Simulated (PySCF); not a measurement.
# C₄H₉Ga: NMR shifts at several levels of theory, part 2 of 2

PySCF 2.14.0. Atoms count from 0. Earlier steps stand in the parts before.

## 6. Shielding tensors: PBE0/cc-pVDZ

The job: settings as JSON, then the geometry in Å.

```
{"job": {"kind": "nmr", "xc": "PBE0", "basis": "cc-pVDZ", "pop": true}, "charge": 0, "multiplicity": 1}
C     -2.410616     0.252520     0.502100
C     -1.604512    -0.866360    -0.067883
C     -0.277837    -0.880239    -0.300318
Ga     0.999853     0.556919     0.048602
C      2.898500     0.285646    -0.400797
H     -3.198344     0.562625    -0.205386
H     -1.795672     1.130165     0.744900
H     -2.932709    -0.072534     1.417937
H     -2.190675    -1.765088    -0.316797
H      0.118974    -1.811007    -0.728773
H      0.537739     1.914217     0.707524
H      3.395719     1.231006    -0.665014
H      3.426415    -0.124156     0.477534
H      3.029520    -0.430591    -1.226049
```

Level: GIAO PBE0/cc-pVDZ NMR shielding, non-relativistic, gas phase.

What it wrote:

```text
coarse grid: 50384 points
cycle   1  E = -2082.1231059991  dE = -2.750e-01  |g| = 4.728e-01  |ddm| = 6.792e+00
cycle   2  E = -2082.1060900877  dE =  1.702e-02  |g| = 5.273e-01  |ddm| = 2.025e+00
cycle   3  E = -2082.1841488787  dE = -7.806e-02  |g| = 4.255e-02  |ddm| = 1.057e+00
cycle   4  E = -2082.1844538794  dE = -3.050e-04  |g| = 3.059e-02  |ddm| = 1.215e-01
cycle   5  E = -2082.1847002408  dE = -2.464e-04  |g| = 6.856e-03  |ddm| = 5.393e-02
cycle   6  E = -2082.1847130260  dE = -1.279e-05  |g| = 1.297e-03  |ddm| = 1.317e-02
cycle   7  E = -2082.1847134596  dE = -4.336e-07  |g| = 2.358e-04  |ddm| = 2.625e-03
final grid: 106472 points
cycle   8  E = -2082.1847508357  dE = -1.722e-08  |g| = 2.407e-04  |ddm| = 1.998e-03
cycle   9  E = -2082.1847508321  dE =  3.648e-09  |g| = 2.670e-04  |ddm| = 1.007e-03
cycle  10  E = -2082.1847508505  dE = -1.843e-08  |g| = 1.943e-05  |ddm| = 5.219e-04
cycle  11  E = -2082.1847508506  dE = -1.091e-10  |g| = 3.823e-06  |ddm| = 4.783e-05
converged SCF energy = -2082.1847508506

GIAO shielding tensors (ppm)
atom      isotropic    diamagn.    paramagn.     s11        s22        s33       span
  0 C      174.453     248.182     -73.729    160.136    170.088    193.135     32.999
  1 C       43.134     251.121    -207.987    -72.904     38.513    163.793    236.697
  2 C       59.597     250.746    -191.149    -49.861     57.709    170.943    220.804
  3 Ga    1400.351    2642.196   -1241.845   1178.984   1412.292   1609.777    430.793
  4 C      197.426     243.997     -46.571    180.109    201.506    210.661     30.552
  5 H       29.548      27.962       1.587     26.471     27.204     34.969      8.498
  6 H       28.438      32.812      -4.373     23.415     29.593     32.307      8.892
  7 H       29.552      27.956       1.597     26.465     27.204     34.988      8.523
  8 H       24.193      29.406      -5.213     22.136     22.897     27.546      5.410
  9 H       24.948      31.195      -6.247     22.342     23.853     28.648      6.306
 10 H       24.599      30.756      -6.157     19.639     20.636     33.523     13.884
 11 H       30.899      28.138       2.760     26.366     28.178     38.152     11.786
 12 H       31.460      28.409       3.051     27.512     28.029     38.837     11.325
 13 H       30.922      29.264       1.658     26.233     28.714     37.820     11.587
```

Run time: 14 s. Hardware: 1 thread of Arm Neoverse V1, shared host; peak memory 0.75 GiB.

Key values: δ C1 153.6, C2 137.2, C0 22.3, C4 -0.7, H8 7.10, H10 6.69 ppm.

## 7. Nuclear shieldings: PBE0/cc-pVTZ

Settings changed since step 6:

```diff
@@ -1,2 +1,2 @@
-{"job": {"kind": "nmr", "xc": "PBE0", "basis": "cc-pVDZ", "pop": true}, "charge": 0, "multiplicity": 1}
+{"job": {"kind": "nmr", "xc": "PBE0", "basis": "cc-pVTZ", "pop": true}, "charge": 0, "multiplicity": 1}
 C     -2.410616     0.252520     0.502100
```

With the program's defaults for keys left out, this is: GIAO PBE0/cc-pVTZ NMR shielding, non-relativistic, gas phase.

What it wrote:

```text
coarse grid: 50384 points
cycle   1  E = -2082.2207815087  dE = -3.051e-01  |g| = 6.334e-01  |ddm| = 8.961e+00
cycle   2  E = -2082.1864740781  dE =  3.431e-02  |g| = 7.402e-01  |ddm| = 5.479e+00
cycle   3  E = -2082.3027481557  dE = -1.163e-01  |g| = 3.996e-02  |ddm| = 3.569e+00
cycle   4  E = -2082.3029486587  dE = -2.005e-04  |g| = 3.286e-02  |ddm| = 1.658e-01
cycle   5  E = -2082.3032114338  dE = -2.628e-04  |g| = 8.096e-03  |ddm| = 7.505e-02
cycle   6  E = -2082.3032285906  dE = -1.716e-05  |g| = 1.982e-03  |ddm| = 1.712e-02
cycle   7  E = -2082.3032295270  dE = -9.364e-07  |g| = 3.337e-04  |ddm| = 4.398e-03
final grid: 106472 points
cycle   8  E = -2082.3032272785  dE = -4.523e-08  |g| = 3.908e-04  |ddm| = 5.720e-03
cycle   9  E = -2082.3032272520  dE =  2.649e-08  |g| = 5.076e-04  |ddm| = 1.899e-03
cycle  10  E = -2082.3032273186  dE = -6.660e-08  |g| = 5.586e-05  |ddm| = 1.046e-03
cycle  11  E = -2082.3032273194  dE = -7.763e-10  |g| = 1.605e-05  |ddm| = 1.181e-04
converged SCF energy = -2082.3032273194

GIAO shielding tensors (ppm)
atom      isotropic    diamagn.    paramagn.     s11        s22        s33       span
  0 C      164.966     242.876     -77.910    148.585    161.207    185.105     36.521
  1 C       26.595     249.909    -223.315    -98.433     24.270    153.947    252.380
  2 C       45.562     244.375    -198.813    -70.954     45.822    161.818    232.772
  3 Ga    1273.869    2640.298   -1366.429   1057.281   1295.816   1468.510    411.229
  4 C      190.450     235.661     -45.211    173.448    193.911    203.991     30.543
  5 H       29.499      28.778       0.721     26.480     27.063     34.954      8.474
  6 H       28.257      30.308      -2.051     23.287     29.322     32.161      8.873
  7 H       29.502      28.783       0.719     26.475     27.056     34.974      8.499
  8 H       23.984      29.159      -5.175     21.977     22.475     27.499      5.522
  9 H       24.811      30.329      -5.518     22.106     23.695     28.632      6.527
 10 H       24.725      30.082      -5.357     19.769     21.061     33.345     13.576
 11 H       30.931      27.978       2.953     26.341     28.275     38.176     11.835
 12 H       31.550      27.864       3.686     27.657     28.063     38.930     11.273
 13 H       30.976      28.129       2.847     26.251     28.803     37.875     11.625
```

It took 44 s on 1 thread of Arm Neoverse V1, shared host; peak memory 1.1 GiB.

In short: δ C1 160.7, C2 141.7, C0 22.3, C4 -3.2, H8 7.31, H10 6.57 ppm.

## 8. NMR shieldings: PBE0/aug-cc-pVDZ

Settings changed since step 7:

```diff
@@ -1,2 +1,2 @@
-{"job": {"kind": "nmr", "xc": "PBE0", "basis": "cc-pVTZ", "pop": true}, "charge": 0, "multiplicity": 1}
+{"job": {"kind": "nmr", "xc": "PBE0", "basis": "aug-cc-pVDZ", "pop": true}, "charge": 0, "multiplicity": 1}
 C     -2.410616     0.252520     0.502100
```

Level: GIAO PBE0/aug-cc-pVDZ NMR shielding, non-relativistic, gas phase.

What it wrote:

```text
coarse grid: 50384 points
cycle   1  E = -2082.1300250413  dE = -2.843e-01  |g| = 4.922e-01  |ddm| = 1.053e+01
cycle   2  E = -2082.1084595328  dE =  2.157e-02  |g| = 5.570e-01  |ddm| = 3.569e+00
cycle   3  E = -2082.1943668534  dE = -8.591e-02  |g| = 4.496e-02  |ddm| = 1.681e+00
cycle   4  E = -2082.1947480471  dE = -3.812e-04  |g| = 2.964e-02  |ddm| = 2.474e-01
cycle   5  E = -2082.1949725933  dE = -2.245e-04  |g| = 8.093e-03  |ddm| = 7.611e-02
cycle   6  E = -2082.1949898301  dE = -1.724e-05  |g| = 1.390e-03  |ddm| = 2.197e-02
cycle   7  E = -2082.1949903374  dE = -5.073e-07  |g| = 3.251e-04  |ddm| = 4.315e-03
final grid: 106472 points
cycle   8  E = -2082.1950327931  dE = -5.239e-08  |g| = 3.782e-04  |ddm| = 1.882e-02
cycle   9  E = -2082.1950327718  dE =  2.128e-08  |g| = 4.670e-04  |ddm| = 2.490e-03
cycle  10  E = -2082.1950328306  dE = -5.879e-08  |g| = 3.311e-05  |ddm| = 1.246e-03
cycle  11  E = -2082.1950328309  dE = -2.874e-10  |g| = 8.024e-06  |ddm| = 1.112e-04
converged SCF energy = -2082.1950328309

GIAO shielding tensors (ppm)
atom      isotropic    diamagn.    paramagn.     s11        s22        s33       span
  0 C      173.576     232.818     -59.241    158.621    169.358    192.750     34.129
  1 C       41.385     196.690    -155.305    -75.114     36.916    162.352    237.467
  2 C       58.165     216.810    -158.645    -52.236     58.621    168.111    220.347
  3 Ga    1361.118    2638.460   -1277.342   1148.122   1380.737   1554.494    406.372
  4 C      196.892     198.531      -1.639    179.365    201.340    209.972     30.607
  5 H       29.518      25.453       4.065     26.549     27.104     34.903      8.354
  6 H       28.348      31.393      -3.046     23.506     29.467     32.070      8.565
  7 H       29.521      25.413       4.108     26.546     27.094     34.923      8.377
  8 H       23.944      36.355     -12.410     22.115     22.458     27.259      5.144
  9 H       24.833      33.977      -9.144     22.195     23.813     28.492      6.297
 10 H       24.569      26.782      -2.213     19.602     20.785     33.321     13.719
 11 H       31.028      29.274       1.754     26.609     28.445     38.031     11.422
 12 H       31.601      25.751       5.850     27.801     28.212     38.790     10.989
 13 H       31.049      26.507       4.542     26.492     28.904     37.752     11.259
```

It took 27 s on 1 thread of Arm Neoverse V1, shared host; peak memory 0.92 GiB.

Key values: δ C1 153.7, C2 137.0, C0 21.5, C4 -1.8, H8 7.45, H10 6.83 ppm.

## 9. NMR shieldings: PBE0/pcSseg-0

Settings changed since step 8:

```diff
@@ -1,2 +1,2 @@
-{"job": {"kind": "nmr", "xc": "PBE0", "basis": "aug-cc-pVDZ", "pop": true}, "charge": 0, "multiplicity": 1}
+{"job": {"kind": "nmr", "xc": "PBE0", "basis": "pcSseg-0", "pop": true}, "charge": 0, "multiplicity": 1}
 C     -2.410616     0.252520     0.502100
```

Level: GIAO PBE0/pcSseg-0 NMR shielding, non-relativistic, gas phase.

What it wrote:

```text
coarse grid: 50384 points
cycle   1  E = -2079.6076585164  dE = -8.155e-01  |g| = 4.006e-01  |ddm| = 3.563e+00
cycle   2  E = -2079.5961056058  dE =  1.155e-02  |g| = 4.385e-01  |ddm| = 8.936e-01
cycle   3  E = -2079.6470526393  dE = -5.095e-02  |g| = 6.732e-02  |ddm| = 5.158e-01
cycle   4  E = -2079.6480463009  dE = -9.937e-04  |g| = 3.160e-02  |ddm| = 1.072e-01
cycle   5  E = -2079.6483118489  dE = -2.655e-04  |g| = 4.463e-03  |ddm| = 3.588e-02
cycle   6  E = -2079.6483166115  dE = -4.763e-06  |g| = 1.430e-03  |ddm| = 7.018e-03
final grid: 106472 points
cycle   7  E = -2079.6483029617  dE =  2.509e-07  |g| = 1.743e-03  |ddm| = 3.681e-03
cycle   8  E = -2079.6483024803  dE =  4.814e-07  |g| = 2.195e-03  |ddm| = 4.340e-03
cycle   9  E = -2079.6483037782  dE = -1.298e-06  |g| = 1.670e-04  |ddm| = 2.442e-03
cycle  10  E = -2079.6483037857  dE = -7.494e-09  |g| = 2.023e-05  |ddm| = 1.893e-04
cycle  11  E = -2079.6483037858  dE = -1.210e-10  |g| = 3.081e-06  |ddm| = 2.344e-05
converged SCF energy = -2079.6483037858

GIAO shielding tensors (ppm)
atom      isotropic    diamagn.    paramagn.     s11        s22        s33       span
  0 C      168.652     248.130     -79.478    151.162    164.689    190.104     38.942
  1 C       29.204     258.487    -229.283   -101.064     23.182    165.494    266.558
  2 C       44.333     259.170    -214.837    -76.711     40.230    169.479    246.190
  3 Ga    1319.385    2627.215   -1307.831   1062.106   1322.973   1573.076    510.970
  4 C      193.460     255.664     -62.204    174.552    197.752    208.075     33.523
  5 H       30.840      28.902       1.938     27.320     28.536     36.663      9.343
  6 H       29.997      29.415       0.582     24.974     31.392     33.625      8.651
  7 H       30.842      28.911       1.931     27.322     28.518     36.686      9.364
  8 H       25.830      30.154      -4.324     23.956     25.191     28.342      4.386
  9 H       26.331      31.967      -5.636     24.319     25.293     29.380      5.061
 10 H       25.504      29.291      -3.787     20.885     21.317     34.309     13.424
 11 H       32.359      30.180       2.179     27.992     29.285     39.799     11.807
 12 H       32.818      30.163       2.655     28.540     29.502     40.413     11.873
 13 H       32.369      30.430       1.939     27.615     30.368     39.125     11.510
```

Wall time 6.9 s (1 thread of Arm Neoverse V1, shared host); peak memory 0.48 GiB.

Key values: δ C1 164.3, C2 149.2, C0 24.9, C4 0.1, H10 7.33, H8 7.00 ppm.

## 10. Run by run: NMR shifts

Shifts (ppm) of some atoms, chosen among heavy atoms and hydrogens apart, with basis size and wall time:

```tsv
run	C1	C2	C0	C4	H10	H8	Ga3	functions	time
PBE0/6-31G*	147.6	133.2	21.8	1.8	7.18	6.88	500	106	11 s
PBE0/def2-SVP	152.2	136.3	20.9	-1.4	6.58	6.94	493	133	13 s
PBE0/def2-TZVP	162.1	142.9	22.6	-2.9	6.68	7.37	555	226	30 s
PBE0/cc-pVDZ	153.6	137.2	22.3	-0.7	6.69	7.10	492	128	14 s
PBE0/cc-pVTZ	160.7	141.7	22.3	-3.2	6.57	7.31	528	289	44 s
PBE0/aug-cc-pVDZ	153.7	137.0	21.5	-1.8	6.83	7.45	514	209	27 s
PBE0/pcSseg-0	164.3	149.2	24.9	0.1	7.33	7.00	595	79	6.9 s
```

## 11. Outcome

This closing draws on all 2 parts.

```
                                                            quantity                             value
                                                         point group                                C1
                                rotational constants (main isotopes)             10.33, 1.55, 1.37 GHz
                                ¹³C shifts against TMS (PBE0/6-31G*)       147.6, 133.2, 21.8, 1.8 ppm
¹H shifts against TMS (PBE0/6-31G*, means over atoms taken as alike)  7.18, 6.88, 6.22, 2.12, 0.22 ppm
                             ⁷¹Ga shifts against GaH4- (PBE0/6-31G*)                           500 ppm
                                           range of the shift of Ga3                    492 to 595 ppm
```

**Reading.** Single values in the summary come from the first sound run of each kind (PBE0/6-31G*), which need not be the best level. The start of the PBE0/def2-SVP relaxation was shaken at random by about 0.01 Å, so part of the energy gained, and of the first lengths quoted, undoes that. The optimisation took 8 steps and gained 0.217 eV; among the close pairs (by a distance rule), C2–Ga3 changed most, from 2.058 to 1.954 Å. At PBE0/6-31G*: The largest span, 346 ppm, is at Ga3, where the paramagnetic term is -1264 ppm. In ppm, Ga3 moves most: its shift spreads over 103 ppm, from 492 (PBE0/cc-pVDZ) to 595 (PBE0/pcSseg-0). Spin-orbit coupling is left out, which matters for shieldings and couplings at and beside the heavy atoms.
